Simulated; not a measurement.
# La4H: from a guess to a relaxed structure

The task: take a trial cell of La4H to zero force and stress.

Computed with an electronic-structure code (DFT PBE, scalar-relativistic, plane waves, PAW, unless a step's input says otherwise).

## Step 1: Starting point

It takes space group Pm-3m (No. 221, cubic). The conventional cell has a = 4.972 Å, b = 4.972 Å, c = 4.972 Å, α = 90.00°, β = 90.00°, γ = 90.00°. Around La (site symmetry m-3m) lie 6 La at 2.49 Å. La (site symmetry 4/mmm) is surrounded by 10 La at 2.49 to 3.52 Å and 4 H at 3.52 Å. H (site symmetry m-3m) has 12 La at 3.52 Å as nearest neighbours.

Structure file:

```
La H
1.0
     4.97211    0.00000    0.00000
     0.00000    4.97211    0.00000
     0.00000    0.00000    4.97211
La H
4 1
Cartesian
  2.4861 2.4861 2.4861
  0.0000 2.4861 2.4861
  2.4861 0.0000 2.4861
  2.4861 2.4861 0.0000
  0.0000 0.0000 0.0000
```

The cell is invented: species swapped into a database cell of Mn4N (Pm-3m, No. 221). Its size is a rough estimate.

## Step 2: A first look at the guess

input.yaml reads:

```yaml
crystal:
  lattice:
    - [4.9721103, 0.0, 0.0]
    - [0.0, 4.9721103, 0.0]
    - [0.0, 0.0, 4.9721103]
  atoms:
    - { symbol: La, position: [0.5, 0.5, 0.5] }
    - { symbol: La, position: [0.0, 0.5, 0.5] }
    - { symbol: La, position: [0.5, 0.0, 0.5] }
    - { symbol: La, position: [0.5, 0.5, 0.0] }
    - { symbol: H, position: [0.0, 0.0, 0.0] }
basis:
  ecutwfc: 420
kpoints:
  mp_grid: { grid: [4, 4, 4] }
hamiltonian:
  xc: pbe
scf:
  occupations: { method: gaussian, width: 0.1 }
  lower_state_search: "off"
output:
  forces: true
  stress: true
  eigenvalues: true
```

On the command line:

```
$ dft run input.yaml --threads 1 --pin off --max-ram 2048MiB --backend cpu --events-out ev --progress --plain --runs-dir out
```

Further runs follow: a loose first relaxation; relaxation on the finer mesh.

Before running it: what results should come out? Wanted: conventional cell; volume; energy over the elements; gap on the mesh.

The runs gave:

| quantity | value |
| --- | --- |
| symmetry at the end (tolerance 0.05 Å) | space group Pm-3m (No. 221) |
| conventional cell | a = 5.970 Å, b = 5.970 Å, c = 5.970 Å, α = 90.00°, β = 90.00°, γ = 90.00° |
| volume | 42.55 Å³/atom |
| energy over the elements (uncorrected; H, N, O, F and Cl as molecules) | +1.03 eV/atom |
| gap on the mesh | none (metal) |

In words: The space group Pm-3m (No. 221) is kept, and the volume per atom grows by 73.1 %. The formation energy is positive, so the separate elements lie lower. No distortion of lower symmetry was tried. The runs treat La without spin-orbit coupling.

Wall time of the runs with 5 atoms in the input, where recorded: PBE single point, 3.6 s; PBE cell relaxation (2 runs), 25 to 28 s each. They ran on one thread of Intel Xeon Platinum 8488C (Sapphire Rapids). This isn't a like-for-like benchmark. The hosts were shared with other jobs. The program was a development build.
